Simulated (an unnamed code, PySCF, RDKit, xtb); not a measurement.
# Which structure has the formula C2H7NaSi?, part 3 of 3

Only the formula C2H7NaSi is given. Aim: find the structure of lowest free energy at 298.15 K, then its properties.

xtb, the unnamed code and PySCF; isolated molecules. The steps go on from the part before.

### 16 NMR shieldings (GIAO PBE0/pcSseg-1)

An in-house driver calls PySCF's response routines at GIAO PBE0/pcSseg-1; it has no typed input.

The program printed:

```text
coarse grid: 9760 points
cycle   1  E = -531.7637743406  dE = -9.410e-02  |g| = 4.603e-01  |ddm| = 2.741e+00
cycle   2  E = -531.7098441435  dE =  5.393e-02  |g| = 6.176e-01  |ddm| = 1.430e+00
cycle   3  E = -531.8331505060  dE = -1.233e-01  |g| = 3.730e-02  |ddm| = 8.227e-01
cycle   4  E = -531.8335331852  dE = -3.827e-04  |g| = 1.702e-02  |ddm| = 9.135e-02
cycle   5  E = -531.8336186775  dE = -8.549e-05  |g| = 2.739e-03  |ddm| = 2.513e-02
cycle   6  E = -531.8336214046  dE = -2.727e-06  |g| = 7.938e-04  |ddm| = 6.813e-03
final grid: 83264 points
cycle   7  E = -531.8566654819  dE = -1.233e-05  |g| = 6.674e-03  |ddm| = 1.389e-02
cycle   8  E = -531.8566591653  dE =  6.317e-06  |g| = 8.064e-03  |ddm| = 1.295e-02
cycle   9  E = -531.8566762740  dE = -1.711e-05  |g| = 4.245e-04  |ddm| = 7.843e-03
cycle  10  E = -531.8566763140  dE = -3.995e-08  |g| = 7.794e-05  |ddm| = 5.612e-04
cycle  11  E = -531.8566763153  dE = -1.305e-09  |g| = 2.523e-05  |ddm| = 1.211e-04
cycle  12  E = -531.8566763155  dE = -1.596e-10  |g| = 6.751e-06  |ddm| = 4.356e-05
converged SCF energy = -531.8566763155

GIAO shielding tensors (ppm)
atom      isotropic    diamagn.    paramagn.     s11        s22        s33       span
  0 C      181.346     250.579     -69.233    169.677    185.907    188.453     18.776
  1 C      181.343     251.820     -70.477    169.677    185.902    188.451     18.775
  2 Na     581.070     630.096     -49.026    555.997    557.979    629.233     73.236
  3 Si     392.284     879.351    -487.068    341.649    411.505    423.697     82.049
  4 H       30.745      29.784       0.961     26.214     28.416     37.604     11.390
  5 H       31.286      29.760       1.525     27.588     29.241     37.028      9.440
  6 H       31.332      29.100       2.232     27.139     28.678     38.178     11.039
  7 H       26.968      29.747      -2.779     24.496     25.740     30.669      6.173
  8 H       31.332      31.494      -0.163     27.139     28.678     38.178     11.038
  9 H       31.286      31.009       0.277     27.588     29.241     37.028      9.440
 10 H       30.745      30.855      -0.110     26.214     28.416     37.604     11.390
```

Isotropic shieldings, averaged over atoms that the bond graph makes equivalent (absolute, not shifts):

```csv
atoms,shielding (ppm)
"C1, C2",181.3
Na3,581.1
Si4,392.3
"H5, H6, H7, H9, H10, H11",31.12
H8,26.97
```

### 17 The cation at the same geometry (PBE0/def2-TZVPD)

Input file input.yaml:

```yaml
crystal:
  periodic: [false, false, false]
  atoms:
    - {symbol: C, position_ang: [-0.154797, -2.893969, 0.445362]}
    - {symbol: C, position_ang: [-1.098470, 0.033450, 0.569157]}
    - {symbol: Na, position_ang: [2.856822, -0.333007, 1.114370]}
    - {symbol: Si, position_ang: [0.386272, -1.085314, 0.071465]}
    - {symbol: H, position_ang: [-1.121943, -3.124893, -0.021262]}
    - {symbol: H, position_ang: [-0.256149, -3.064632, 1.524366]}
    - {symbol: H, position_ang: [0.579861, -3.614564, 0.065971]}
    - {symbol: H, position_ang: [0.403606, -1.015837, -1.439345]}
    - {symbol: H, position_ang: [-0.931422, 1.073654, 0.264217]}
    - {symbol: H, position_ang: [-1.253667, 0.029862, 1.655227]}
    - {symbol: H, position_ang: [-2.029990, -0.308012, 0.097870]}
basis:
  gaussian: {orbitals: def2-TZVPD}
total_charge: 1
magnetization: {spin_polarized: true, initial_magnetization: 1}
hamiltonian: {xc: {name: PBE0}}
```

On the command line:

```sh
$ dft run input.yaml --threads 1 --pin off --max-ram 2610MiB --events-out events.jsonl --progress --plain --runs-dir runs
```

The program printed, cut to the lines that bear on the results:

```text
Warning: RAYON_NUM_THREADS=1 ignored (pool sized by the plan → 1); use --threads N
Functional definition: PBE0
  name "PBE0"
[...]
1331 factors; their error is unknown
[...]
mean field -14467.94414574 eV, -531.6871406313 hartree, gradient 4.3e-5 eV, S^2 0.752284; 0 other end points of the search recorded, 0 dependent functions left out
reference -14467.94419157 eV, -531.6871423156 hartree; 22, 21 occupied and 193, 194 virtual orbitals, 1331 factors
Total energy: -14467.94419157 eV, -531.6871423156 hartree
```

Run time: 21 s. Hardware: 1 thread of Arm Neoverse V2, shared host; peak memory 0.64 GiB.

Difference from the parent: 6.38 eV.

### 18 The anion at the same geometry (PBE0/def2-TZVPD)

Input file input.yaml:

```yaml
crystal:
  periodic: [false, false, false]
  atoms:
    - symbol: C
      position_ang: [-0.154797, -2.893969, 0.445362]
    - symbol: C
      position_ang: [-1.098470, 0.033450, 0.569157]
    - symbol: Na
      position_ang: [2.856822, -0.333007, 1.114370]
    - symbol: Si
      position_ang: [0.386272, -1.085314, 0.071465]
    - symbol: H
      position_ang: [-1.121943, -3.124893, -0.021262]
    - symbol: H
      position_ang: [-0.256149, -3.064632, 1.524366]
    - symbol: H
      position_ang: [0.579861, -3.614564, 0.065971]
    - symbol: H
      position_ang: [0.403606, -1.015837, -1.439345]
    - symbol: H
      position_ang: [-0.931422, 1.073654, 0.264217]
    - symbol: H
      position_ang: [-1.253667, 0.029862, 1.655227]
    - symbol: H
      position_ang: [-2.029990, -0.308012, 0.097870]
basis:
  gaussian: {orbitals: def2-TZVPD}
total_charge: -1
magnetization: {spin_polarized: true, initial_magnetization: 1}
hamiltonian: {xc: pbe0}
scf: {lower_state_search: "off"}
```

On the command line:

```sh
$ dft run input.yaml --threads 1 --pin off --max-ram 2610MiB --events-out events.jsonl --progress --plain --runs-dir runs
```

The program printed, cut to the lines that bear on the results:

```text
Warning: RAYON_NUM_THREADS=1 ignored (pool sized by the plan → 1); use --threads N
Functional definition: PBE0
  name "PBE0"
[...]
1331 factors; their error is unknown
[...]
mean field -14474.81133954 eV, -531.9395053485 hartree, gradient 7.4e-6 eV, S^2 0.750889; 0 other end points of the search recorded, 0 dependent functions left out
reference -14474.81143815 eV, -531.9395089724 hartree; 23, 22 occupied and 192, 193 virtual orbitals, 1331 factors
Total energy: -14474.81143815 eV, -531.9395089724 hartree
Checks for a lower state left out: stability, starts, cluster_reference, orbital_swaps, neighbouring_geometries, increment
```

Run time: 14 s. Hardware: 1 thread of Arm Neoverse V2, shared host; peak memory 0.57 GiB.

Parent less the species with the added electron: 0.49 eV.

### 19 The triplet at the same geometry (PBE0/def2-TZVPD)

Input file input.yaml:

```yaml
crystal:
  periodic: [false, false, false]
  atoms:
    - {symbol: C, position_ang: [-0.154797, -2.893969, 0.445362]}
    - {symbol: C, position_ang: [-1.098470, 0.033450, 0.569157]}
    - {symbol: Na, position_ang: [2.856822, -0.333007, 1.114370]}
    - {symbol: Si, position_ang: [0.386272, -1.085314, 0.071465]}
    - {symbol: H, position_ang: [-1.121943, -3.124893, -0.021262]}
    - {symbol: H, position_ang: [-0.256149, -3.064632, 1.524366]}
    - {symbol: H, position_ang: [0.579861, -3.614564, 0.065971]}
    - {symbol: H, position_ang: [0.403606, -1.015837, -1.439345]}
    - {symbol: H, position_ang: [-0.931422, 1.073654, 0.264217]}
    - {symbol: H, position_ang: [-1.253667, 0.029862, 1.655227]}
    - {symbol: H, position_ang: [-2.029990, -0.308012, 0.097870]}
basis:
  gaussian:
    orbitals: def2-TZVPD
magnetization:
  spin_polarized: true
  initial_magnetization: 2
hamiltonian:
  xc: pbe0
```

On the command line:

```sh
$ dft run input.yaml --threads 1 --pin off --max-ram 2610MiB --events-out events.jsonl --progress --plain --runs-dir runs
```

The program printed, cut to the lines that bear on the results:

```text
Warning: RAYON_NUM_THREADS=1 ignored (pool sized by the plan → 1); use --threads N
Functional definition: PBE0
  name "PBE0"
[...]
1331 factors; their error is unknown
[...]
mean field -14472.28245143 eV, -531.8465704248 hartree, gradient 3.3e-5 eV, S^2 2.002315; 2 other end points of the search recorded, 0 dependent functions left out
reference -14472.28251453 eV, -531.8465727436 hartree; 23, 21 occupied and 192, 194 virtual orbitals, 1331 factors
Total energy: -14472.28251453 eV, -531.8465727436 hartree
```

Run time: 30 s. Hardware: 1 thread of Arm Neoverse V2, shared host; peak memory 0.65 GiB.

It lies 2.04 eV above the singlet.

### 20 Summary of results

What follows sums up all 3 parts.

```
                                               quantity                                                                     value
                                 lowest structure found                                                C[SiH](C)[Na], singlet, Cs
                                          next finalist                       C[SiH2][CH2][Na], singlet, 3.1 kcal/mol higher in G
              share at equilibrium, among the finalists                                                                    99.4 %
                                                 funnel  24 starts, 22 minima at GFN2-xTB, 14 screening runs, 3 relaxed, 3 ranked
harmonic wavenumbers, lowest and highest (B3LYP/6-31G*)                                                          92 and 3106 cm⁻¹
                    rotational constants, same geometry                                             0.1828, 0.08199, 0.06216 cm⁻¹
                        dipole moment (PBE0/def2-TZVPD)                                                                    6.34 D
                          HOMO energy (PBE0/def2-TZVPD)                                                                  -4.69 eV
                          LUMO energy (PBE0/def2-TZVPD)                                                                  -1.41 eV
                        HOMO–LUMO gap (PBE0/def2-TZVPD)                                                                   3.28 eV
                  lowest excitation (TD-PBE0/def2-SVPD)                                                       2.81 eV (f = 0.349)
    lowest triplet excitation, same level, Tamm-Dancoff                                                                   1.82 eV
                             vertical ionisation energy                                                                   6.38 eV
                             vertical electron affinity                                                                   0.49 eV
                          vertical triplet less singlet                                                                  +2.04 eV
```

In words: The lowest structure found is `C[SiH](C)[Na]`. The margin of 3.1 kcal/mol over the next finalist is beyond the usual error of the last level; it says nothing of structures that weren't ranked. HF/STO-3G, r2SCAN-D4/def2-SVP, B3LYP/6-31G*, HF/def2-SVP and MP2/def2-SVP already put its bonding pattern lowest among the structures in one piece; GFN2-xTB favours the singlet CC[SiH2][Na]. The search is not exhaustive (a finite list of starts, one conformer a finalist), so a lower isomer can't be ruled out. Patterns outside the rules of the enumeration were met only by chance. Bonds to the alkali or alkaline-earth atom are largely ionic, and its place along soft bends is ill-defined.
